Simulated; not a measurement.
# PPb2: the cost of one run

Method: DFT PBEsol, scalar-relativistic, plane waves, PAW.

1 further run of the same task is left out (set aside as unsound or not needed). Runs told in other sessions of the task aren't counted.

## Step 1: The system as given

The structure is cubic, space group Fm-3m (No. 225). Conventional cell: a = 5.533 Å, b = 5.533 Å, c = 5.533 Å, α = 90.00°, β = 90.00°, γ = 90.00°. P (site symmetry m-3m) is surrounded by 8 Ir at 2.40 Å. Around Ir (site symmetry -43m) lie 4 P at 2.40 Å.

Structure file:

```cif
data_structure
_symmetry_space_group_name_H-M 'Fm-3m'
_symmetry_Int_Tables_number 225
_cell_length_a 5.5327
_cell_length_b 5.5327
_cell_length_c 5.5327
_cell_angle_alpha 90.000
_cell_angle_beta 90.000
_cell_angle_gamma 90.000
_cell_volume 169.36
loop_
_atom_site_label
_atom_site_type_symbol
_atom_site_symmetry_multiplicity
_atom_site_Wyckoff_symbol
_atom_site_fract_x
_atom_site_fract_y
_atom_site_fract_z
_atom_site_occupancy
P1 P 4 a 0.00000 0.00000 0.00000 1
Ir1 Ir 8 c 0.25000 0.75000 0.75000 1
```

It is the result of an earlier relaxation at this level (volume 14.11 Å³/atom; gap on the mesh: none (metal)).

## Step 2: Swap Ir → Pb

PPb2 starts from the relaxed positions of PIr2, with all lengths scaled by 1.017, a guess from tabulated radii.

## Step 3: Probe: one point at the start (PPb2)

The input, input.yaml:

```yaml
crystal:
  lattice:
    - [0.0, 2.8139356734, 2.8139356734]
    - [2.8139356734, 0.0, 2.8139356734]
    - [2.8139356734, 2.8139356734, 0.0]
  atoms:
    - { symbol: P, position: [0.0, 0.0, 0.0] }
    - { symbol: Pb, position: [0.25, 0.25, 0.25] }
    - { symbol: Pb, position: [0.75, 0.75, 0.75] }
basis:
  ecutwfc: 420
kpoints:
  mp_grid: { grid: [6, 6, 6] }
hamiltonian:
  xc: pbesol
scf:
  occupations: { method: gaussian, width: 0.1 }
output:
  forces: true
  stress: true
  eigenvalues: true
```

Started as:

```bash
dft run input.yaml --threads 1 --pin off --max-ram 2560MiB --backend cpu --events-out ev --progress --plain --runs-dir out
```

What time and memory should one allow on 1 thread of Arm Neoverse V2, shared host?

About 1.3 s, with a peak of 0.28 GiB.
